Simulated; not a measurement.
# YMgCo3: a trial structure relaxed, part 2 of 2

Aim: relax YMgCo3 from this start, cubic perovskite type (Pm-3m, No. 221), and see where it ends.

DFT PBE, scalar-relativistic, plane waves, PAW. The steps go on from the part before.

**4. Relaxing cell and atoms**

Contents of input.yaml:

```yaml
crystal:
  lattice:
    - [4.4051877848, 0.0, 0.0]
    - [0.0, 4.4051877848, 0.0]
    - [0.0, 0.0, 4.4051877848]
  atoms:
    - { symbol: "Y", position: [0.0, 0.0, 0.0], spin: -0.2 }
    - { symbol: Mg, position: [0.5, 0.5, 0.5] }
    - { symbol: Co, position: [0.0, 0.5, 0.5], spin: 0.99 }
    - { symbol: Co, position: [0.5, 0.0, 0.5], spin: 0.99 }
    - { symbol: Co, position: [0.5, 0.5, 0.0], spin: 0.99 }
basis:
  ecutwfc: 420
kpoints:
  mp_grid: { grid: [8, 8, 8] }
hamiltonian:
  xc: pbe
scf:
  occupations: { method: gaussian, width: 0.1 }
output:
  forces: true
  stress: true
  eigenvalues: true
  populations: true
magnetization:
  spin_polarized: true
relax:
  adjacent_minimum: "off"
  f_tol: 0.01
  max_steps: 80
  cell: { stress_tol: 0.05 }
```

The run is started by

```bash
$ dft run input.yaml --threads 1 --pin off --max-ram 2560MiB --backend cpu --events-out ev --progress --plain --runs-dir out
```

What it wrote (excerpt; [...] marks lines left out):

```text
Warning: RAYON_NUM_THREADS=1 ignored (pool sized by the plan → 1); use --threads N
[...]
Pseudopotentials: kind: paw
Pseudopotential: Y, paw, valence charge 11, recommended cutoff 420 eV (normal), Y.paw
Pseudopotential: Mg, paw, valence charge 10, recommended cutoff 420 eV (normal), Mg.paw
Pseudopotential: Co, paw, valence charge 17, recommended cutoff 420 eV (normal), Co.paw
Functional definition: PBE
[...]
Crystal: 5 atoms, lattice volume = 85.486 Å³
Basis set: ecut = 420 eV, 1743 PW (Γ), exchange–correlation on 60×60×60 points (8 copies of the dense FFT grid, shifted against one another)
Bands: 46, of which v1, the nominal top of the filled ones, is band 36 counted from 1 (35 counted from 0)
Symmetry: 48 space group operations
Space group: Pm-3m (ITA 221), of the structure as read, at distance tolerance 4.4e-5 Å
[...]
--- Relaxed structure (3 steps of the walk, 3 accepted, 1 SCFs on fresh bases) ---
  F+E_penalty+E_count = -21146.90542649 eV   max|allowed force component| = 2.601e-29 eV/Å   (the final SCF, on the basis selected at the relaxed cell)
  cell:  # Å, volume = 85.7266 Å³
    - [4.409323130057798, -1.2839532962581572e-34, 6.419766481290786e-35]
    - [-1.2839532962581572e-34, 4.409323130057798, 0.0]
    - [6.419766481290786e-35, 0.0, 4.409323130057798]
  atoms:
    - { symbol: Y, position: [2.832664964463368e-35, -7.19551550350861e-36, -3.552216513896141e-36] }
    - { symbol: Mg, position: [0.5, 0.5, 0.5] }
    - { symbol: Co, position: [-1.174963923913888e-35, 0.5, 0.5] }
    - { symbol: Co, position: [0.5, 1.0019072222934587e-36, 0.5] }
    - { symbol: Co, position: [0.5, 0.5, 1.9127319692473405e-36] }
--- Löwdin populations: 5 sites ---
  site symbol       q [e]    m [muB]
     0      Y     11.0841    -0.5092
     1     Mg      8.9403    -0.0362
     2     Co     17.0003     0.9191
     3     Co     17.0003     0.9191
     4     Co     17.0003     0.9191
  spilling = 0.013536 (of n_electrons = 72.000000)
```

Wall time 82 s (1 thread of Arm Neoverse V1, shared host); peak memory 0.52 GiB.

The steps of the relaxation:

| step | E - E(step 1) (eV/cell) | largest force component (eV/Å) | pressure (GPa) | volume (Å³) |
| --- | --- | --- | --- | --- |
| 1 | 0.0000 | 0.0000 | 0.21 | 85.49 |
| 2 | -0.0001 | 0.0000 | 0.10 | 85.61 |
| 3 | -0.0001 | 0.0000 | 0.00 | 85.73 |
| 4 | -0.0002 | 0.0000 | 0.00 | 85.73 |

Step 1 is the start. Step 4 repeats the geometry before it on a plane-wave basis chosen anew for that cell, so its energy need not be comparable with the rows above.

|  | before | after | change |
| --- | --- | --- | --- |
| a (Å) | 4.405 | 4.409 | +0.1 % |
| b (Å) | 4.405 | 4.409 | +0.1 % |
| c (Å) | 4.405 | 4.409 | +0.1 % |
| volume (Å³/atom) | 17.10 | 17.15 | +0.3 % |
| shortest distance (Å) | 2.203 | 2.205 | +0.1 % |
| space group (0.01 Å) | Pm-3m | Pm-3m | same |

The run keeps the 48 symmetry operations of the start, so it could not have lowered the symmetry.

Site by site:

| atom | moment in the atom's sphere (μB) | Löwdin electrons |
| --- | --- | --- |
| Y1 | -0.20 | 11.08 |
| Mg2 | -0.04 | 8.94 |
| Co3 | 0.91 | 17.00 |
| Co4 | 0.91 | 17.00 |
| Co5 | 0.91 | 17.00 |

The Löwdin counts miss 0.97 of the 72 electrons, which the atomic orbitals do not span, so they are no charges.

**5. Changing settings: mp_grid.grid [5, 5, 5]**

Contents of input.yaml:

```yaml
crystal:
  lattice:
    - [4.4093231301, 0.0, 0.0]
    - [0.0, 4.4093231301, 0.0]
    - [0.0, 0.0, 4.4093231301]
  atoms:
    - { symbol: "Y", position: [0.0, 0.0, 0.0], spin: -0.2 }
    - { symbol: Mg, position: [0.5, 0.5, 0.5] }
    - { symbol: Co, position: [0.0, 0.5, 0.5], spin: 0.99 }
    - { symbol: Co, position: [0.5, 0.0, 0.5], spin: 0.99 }
    - { symbol: Co, position: [0.5, 0.5, 0.0], spin: 0.99 }
basis:
  ecutwfc: 420
kpoints:
  mp_grid: { grid: [5, 5, 5] }
hamiltonian:
  xc: pbe
scf:
  occupations: { method: gaussian, width: 0.1 }
output:
  forces: true
  eigenvalues: true
  stress: true
magnetization:
  spin_polarized: true
```

The run is started by

```bash
$ dft run input.yaml --threads 1 --pin off --max-ram 2560MiB --backend cpu --events-out ev --progress --plain --runs-dir out
```

What it wrote:

```text
Warning: RAYON_NUM_THREADS=1 ignored (pool sized by the plan → 1); use --threads N
[... 10 set-up lines as earlier in the session ...]
Crystal: 5 atoms, lattice volume = 85.727 Å³
Basis set: ecut = 420 eV, 1743 PW (Γ), exchange–correlation on 60×60×60 points (8 copies of the dense FFT grid, shifted against one another)
Bands: 46, of which v1, the nominal top of the filled ones, is band 36 counted from 1 (35 counted from 0)
[... 2 set-up lines as earlier in the session ...]
Magnetic group: BNS 221.92 (UNI 1594), of the structure as read, at distance tolerance 4.4e-5 Å
k-points: 10 of 125
[... 8 set-up lines as earlier in the session ...]
Starting moments: Σ|m| = 3.17 μB on 4 of 5 sites
[... 2 set-up lines as earlier in the session ...]
iter 1 solved again at ethr=2.46e-3 eV; its pass at ethr=3.10e-3 eV (dr2=1.77e0 eV) is discarded
SCF iter   1: F=—  HF=-21144.332895 eV  |F-HF|=—  |Δ(HF+E_count)|=         —  Δρ=8.49e-2 (↑2.88e-2 ↓8.49e-2)  dr2=1.78e0  dr2_m=2.34e0  M=3.871 μB ∫|m|=4.922 μB  β_m=0.30  ethr=2.46e-3  ⟨swp⟩=1.5  Hψ=4110  notcnv=0
Mixer restart at iter 1: flushing history
preconditioner: auto → Kerker (q_TF=auto, 2.650 Å⁻¹)  [metal: Δε(μ)=0.020 eV  Ē_g=7.768 eV  σ=0.100 eV  W_gap=0.11  n_scr=26 (ndim 8)  ℏωp=24.7 eV  f_vac=0.000  D(μ)=13.10/eV (n_scr^D=202)]
spin=Collinear: Kerker preconditioning applied to the charge; magnetization (m = ρ↑ − ρ↓) channel mixes plain (no charge-response kernel on spin).
SCF iter   2: F=—  HF=-21143.866537 eV  |F-HF|=—  |Δ(HF+E_count)|=   4.66e-1  Δρ=4.05e-2 (↑4.05e-2 ↓3.66e-2)  dr2=3.76e-1  dr2_m=1.01e0  M=3.625 μB ∫|m|=4.834 μB  β_m=0.44  ethr=2.46e-3  ⟨swp⟩=2.0  Hψ=1391  notcnv=0
SCF iter   3: F=—  HF=-21145.504680 eV  |F-HF|=—  |Δ(HF+E_count)|=    1.64e0  Δρ=1.89e-2 (↑1.89e-2 ↓1.40e-2)  dr2=4.77e-1  dr2_m=1.13e-1  M=3.239 μB ∫|m|=4.639 μB  β_m=0.61  ethr=5.22e-4  ⟨swp⟩=2.0  Hψ=1510  notcnv=0  defer=64
SCF iter   4: F=—  HF=-21146.520292 eV  |F-HF|=—  |Δ(HF+E_count)|=    1.02e0  Δρ=2.33e-2 (↑1.31e-2 ↓2.33e-2)  dr2=1.06e0  dr2_m=2.80e-2  M=2.760 μB ∫|m|=4.327 μB  β_m=0.80  ethr=5.22e-4  ⟨swp⟩=2.0  Hψ=1089  notcnv=0  defer=64
SCF iter   5: F=—  HF=-21146.871303 eV  |F-HF|=—  |Δ(HF+E_count)|=   3.51e-1  Δρ=6.85e-3 (↑5.98e-3 ↓6.85e-3)  dr2=3.97e-2  dr2_m=2.48e-2  M=2.301 μB ∫|m|=3.940 μB  β_m=0.90  ethr=5.22e-4  ⟨swp⟩=2.9  Hψ=1427  notcnv=0  defer=64
SCF iter   6: F=—  HF=-21146.885948 eV  |F-HF|=—  |Δ(HF+E_count)|=   1.46e-2  Δρ=3.22e-3 (↑3.22e-3 ↓7.65e-4)  dr2=6.34e-3  dr2_m=1.76e-3  M=2.085 μB ∫|m|=3.762 μB  β_m=0.93  ethr=5.52e-5  ⟨swp⟩=2.2  Hψ=1513  notcnv=0  defer=54
SCF iter   7: F=—  HF=-21146.884495 eV  |F-HF|=—  |Δ(HF+E_count)|=   1.45e-3  Δρ=9.43e-4 (↑5.86e-4 ↓9.43e-4)  dr2=1.24e-3  dr2_m=3.13e-5  M=2.062 μB ∫|m|=3.738 μB  β_m=0.97  ethr=8.81e-6  ⟨swp⟩=2.1  Hψ=1360  notcnv=0  defer=54
SCF iter   8: F=—  HF=-21146.884639 eV  |F-HF|=—  |Δ(HF+E_count)|=   1.45e-4  Δρ=1.93e-4 (↑6.30e-5 ↓1.93e-4)  dr2=8.75e-6  dr2_m=8.35e-6  M=2.050 μB ∫|m|=3.723 μB  β_m=0.95  ethr=1.72e-6  ⟨swp⟩=2.0  Hψ=1206  notcnv=0  defer=54
SCF iter   9: F=—  HF=-21146.884635 eV  |F-HF|=—  |Δ(HF+E_count)|=   4.98e-6  Δρ=1.32e-4 (↑6.82e-5 ↓1.32e-4)  dr2=1.61e-5  dr2_m=2.08e-6  M=2.050 μB ∫|m|=3.722 μB  β_m=0.97  ethr=1.22e-8  ⟨swp⟩=2.0  Hψ=1638  notcnv=0  defer=54
SCF iter  10: F=—  HF=-21146.884637 eV  |F-HF|=—  |Δ(HF+E_count)|=   2.78e-6  Δρ=2.79e-5 (↑2.79e-5 ↓1.92e-5)  dr2=1.97e-7  dr2_m=3.91e-7  M=2.051 μB ∫|m|=3.723 μB  β_m=0.92  ethr=1.22e-8  ⟨swp⟩=2.5  Hψ=1432  notcnv=0  defer=54
SCF iter  11: F=—  HF=-21146.884637 eV  |F-HF|=—  |Δ(HF+E_count)|=   1.63e-7  Δρ=2.26e-5 (↑7.84e-6 ↓2.26e-5)  dr2=1.94e-7  dr2_m=1.70e-7  M=2.051 μB ∫|m|=3.723 μB  β_m=0.96  ethr=2.74e-10  ⟨swp⟩=2.0  Hψ=1578  notcnv=0  defer=54
SCF iter  12: F=—  HF=-21146.884637 eV  |F-HF|=—  |Δ(HF+E_count)|=   8.28e-8  Δρ=7.43e-6 (↑7.17e-6 ↓7.43e-6)  dr2=1.22e-7  dr2_m=2.67e-10  M=2.051 μB ∫|m|=3.724 μB  β_m=0.98  ethr=2.69e-10  ⟨swp⟩=1.5  Hψ=1089  notcnv=0  defer=54
SCF iter  13: F=—  HF=-21146.884637 eV  |F-HF|=—  |Δ(HF+E_count)|=   8.19e-9  Δρ=1.40e-6 (↑1.40e-6 ↓9.67e-7)  dr2=3.40e-9  dr2_m=1.46e-10  M=2.051 μB ∫|m|=3.724 μB  β_m=0.99  ethr=1.70e-10  ⟨swp⟩=2.0  Hψ=1178  notcnv=0  defer=54
SCF iter  14: F=-21146.884637 eV  HF=-21146.884637 eV  |F-HF|=6.29e-10  |Δ(HF+E_count)|=  1.64e-10  Δρ=6.43e-7 (↑3.96e-7 ↓6.43e-7)  dr2=7.31e-10  dr2_m=1.46e-11  M=2.051 μB ∫|m|=3.724 μB  ethr=4.72e-12  ⟨swp⟩=7.5  Hψ=2913  notcnv=0
SCF 1 converged in 14 iterations: F = -21146.884637 eV  dr2 = 7.31e-10
SCF converged after 14 iterations
Magnetization: 2.0514 μB (37.0257 up, 34.9743 down)
Absolute magnetization: 3.7244 μB (∫|ρ↑−ρ↓|, with the PAW one-centre terms)
Spin contamination: 0.2794 ħ² per cell (⟨S²⟩ above its minimum at these occupations)
Per-site moments (μB) at R_I (Å): [(-0.19752461972078766, 1.2861181928662666), (-0.03405480411448423, 0.9094228955831251), (0.9444727439015116, 0.9094228955831251), (0.9444727439015109, 0.9094228955831251), (0.9444727439015114, 0.9094228955831251)]
Free energy (F): -21146.884637 eV
Harris-Foulkes:  -21146.884637 eV  (|F-HF|=6.29e-10)
Internal energy: -21146.852969 eV  (E = F + TS)
E sigma→0 (E₀):  -21146.868803 eV
Entropy (-TS):   -0.031669 eV (-6.334 meV/atom)
Fermi energy:    11.408573 eV
--- Per-component energies (eV) ---
  E_band       = -1432.905893
  E_kinetic    = 1740.808230
  E_local      = -13438.857635  (includes V_loc(G=0)·N_el)
  E_nonlocal   = 1533.959572
  E_hartree    = 5575.488056
  E_xc         = -674.150979
  E_vxc        = -844.871362  (∫ρ·V_xc dr)
  E_paw        = -7679.062659  (= ΣΔE_a)
  E_vpaw       = -1574.917411  (= ΣTr[D̂ρ^β])
  E_aug_tail   = 0.000257  (compensation charges beyond the density's cutoff)
  E_ewald      = -8205.037808
  E_smearing   = -0.031669  (= −TS)
  E_closure    = 0.000000  (closes the sum)
  Σ components = -21146.884637   (vs F -21146.884637, Δ=0.00e0)
--- Forces (eV/Å), atoms counted from 1 ---
  atom   1  Y     -0.00000000     0.00000000    -0.00000000
  atom   2  Mg     0.00000000    -0.00000000     0.00000000
  atom   3  Co     0.00000000    -0.00000000    -0.00000000
  atom   4  Co     0.00000000    -0.00000000    -0.00000000
  atom   5  Co     0.00000000     0.00000000    -0.00000000
  max |Σ_I F_I| component: 2.37e-28 eV/Å
--- Stress (GPa, compression-positive) ---
        0.228102       0.000000       0.000000
        0.000000       0.228102       0.000000
        0.000000       0.000000       0.228102
  P = ⅓ Tr σ = 0.2281 GPa (2.281 kbar)
--- Band table (eV; the first three rows and the last of 20) ---
  k-point 0 ↑: bands = ["-83.2467", "-83.2445", "-83.2445", "-62.5384", "-46.5829", "-46.5829", "-46.5829", "-46.5790", "-46.5790", "-46.5790", "-46.5333", "-46.5333", "-46.5333", "-30.6800", "-29.3006", "-29.3006", "-29.3006", "-10.6195", "-10.6195", "-10.6195", "4.9635", "8.9074", "8.9074", "8.9450", "9.0862", "9.0862", "9.0862", "10.4205", "10.4205", "10.4205", "10.4419", "10.4419", "10.7271", "10.8702", "10.8702", "10.8702", "12.4870", "12.4870", "12.4870", "12.9890", "12.9890", "15.6937", "15.6937", "15.6937", "18.5146", "18.5927"]
  k-point 1 ↑: bands = ["-83.2465", "-83.2445", "-83.2443", "-62.5387", "-46.5824", "-46.5824", "-46.5823", "-46.5792", "-46.5792", "-46.5790", "-46.5336", "-46.5336", "-46.5327", "-30.6794", "-29.3042", "-29.3007", "-29.3007", "-10.6350", "-10.6190", "-10.6190", "5.3015", "8.8124", "9.0817", "9.0981", "9.1513", "9.1776", "9.1776", "10.3159", "10.3564", "10.4514", "10.4514", "10.4542", "10.5387", "10.5387", "10.6494", "10.8704", "11.0088", "12.6973", "12.6973", "13.0515", "14.1785", "15.6647", "15.6647", "15.6686", "16.8191", "18.4931"]
  k-point 2 ↑: bands = ["-83.2461", "-83.2449", "-83.2443", "-62.5390", "-46.5814", "-46.5813", "-46.5813", "-46.5798", "-46.5798", "-46.5791", "-46.5340", "-46.5340", "-46.5319", "-30.6786", "-29.3100", "-29.3008", "-29.3008", "-10.6599", "-10.6182", "-10.6182", "6.1963", "7.9474", "9.2759", "9.3917", "9.4501", "9.4536", "9.4536", "9.9214", "9.9214", "10.0426", "10.2332", "10.3188", "10.4503", "10.4750", "10.6039", "10.6039", "10.8707", "12.7378", "12.7378", "13.2222", "15.1292", "15.3790", "15.6279", "16.2955", "16.2955", "17.9571"]
  k-point 9 ↓: bands = ["-82.1031", "-82.1028", "-82.1028", "-62.5618", "-45.5849", "-45.5670", "-45.5670", "-45.3919", "-45.3917", "-45.3917", "-45.3783", "-45.3783", "-45.3782", "-30.7855", "-29.3359", "-29.3359", "-29.3359", "-10.7874", "-10.7861", "-10.7861", "7.7748", "8.4061", "8.4061", "9.7319", "9.8087", "10.6521", "10.7177", "10.7177", "10.9980", "10.9980", "11.1412", "11.1728", "11.1728", "11.2662", "11.2662", "11.2989", "12.0745", "12.4149", "12.4149", "12.8599", "12.8599", "13.3934", "15.9224", "15.9224", "17.4557", "17.9328"]
```

Run time: 11 s. Hardware: 1 thread of Arm Neoverse V1, shared host; peak memory 0.41 GiB.

| run | ending | energy change | pressure (GPa) | gap (eV) | abs. moment (μB) | force (eV/Å) | cycles | time |
| --- | --- | --- | --- | --- | --- | --- | --- | --- |
| step 4 | converged | 0 | 0.0 | 0.00 | 3.66 | 0.00 | - | 82 s |
| variant | converged | +4.2 meV/atom | 0.2 | 0.00 | 3.72 | 0.00 | 14 | 11 s |

Changing the k-point mesh moves the energy by +4.2 meV/atom, and the absolute moment goes from 3.66 to 3.72 μB. Sampling errors of the energy have no fixed sign. These settings are too coarse to quote as the system's properties.

**6. Results**

What follows sums up all 2 parts. Changes of volume or cell count from the first structure of part 1.

Formation energies count from the elements, computed with the same settings in runs not shown here.

| quantity | value |
| --- | --- |
| cell | a = 4.409 Å, b = 4.409 Å, c = 4.409 Å, α = 90.00°, β = 90.00°, γ = 90.00° |
| space group | Pm-3m (No. 221) |
| volume | 17.15 Å³/atom |
| gap on the mesh | none (metal) |
| formation energy from the elements | +0.807 eV/atom |
| largest moment | 0.91 μB |

**Reading.** The space group stayed Pm-3m, and from the first guess the volume went from 14.31 to 17.15 Å³/atom. The formation energy of +0.81 eV/atom is positive, so the elements lie lower than this structure; another structure of the compound can lie lower.
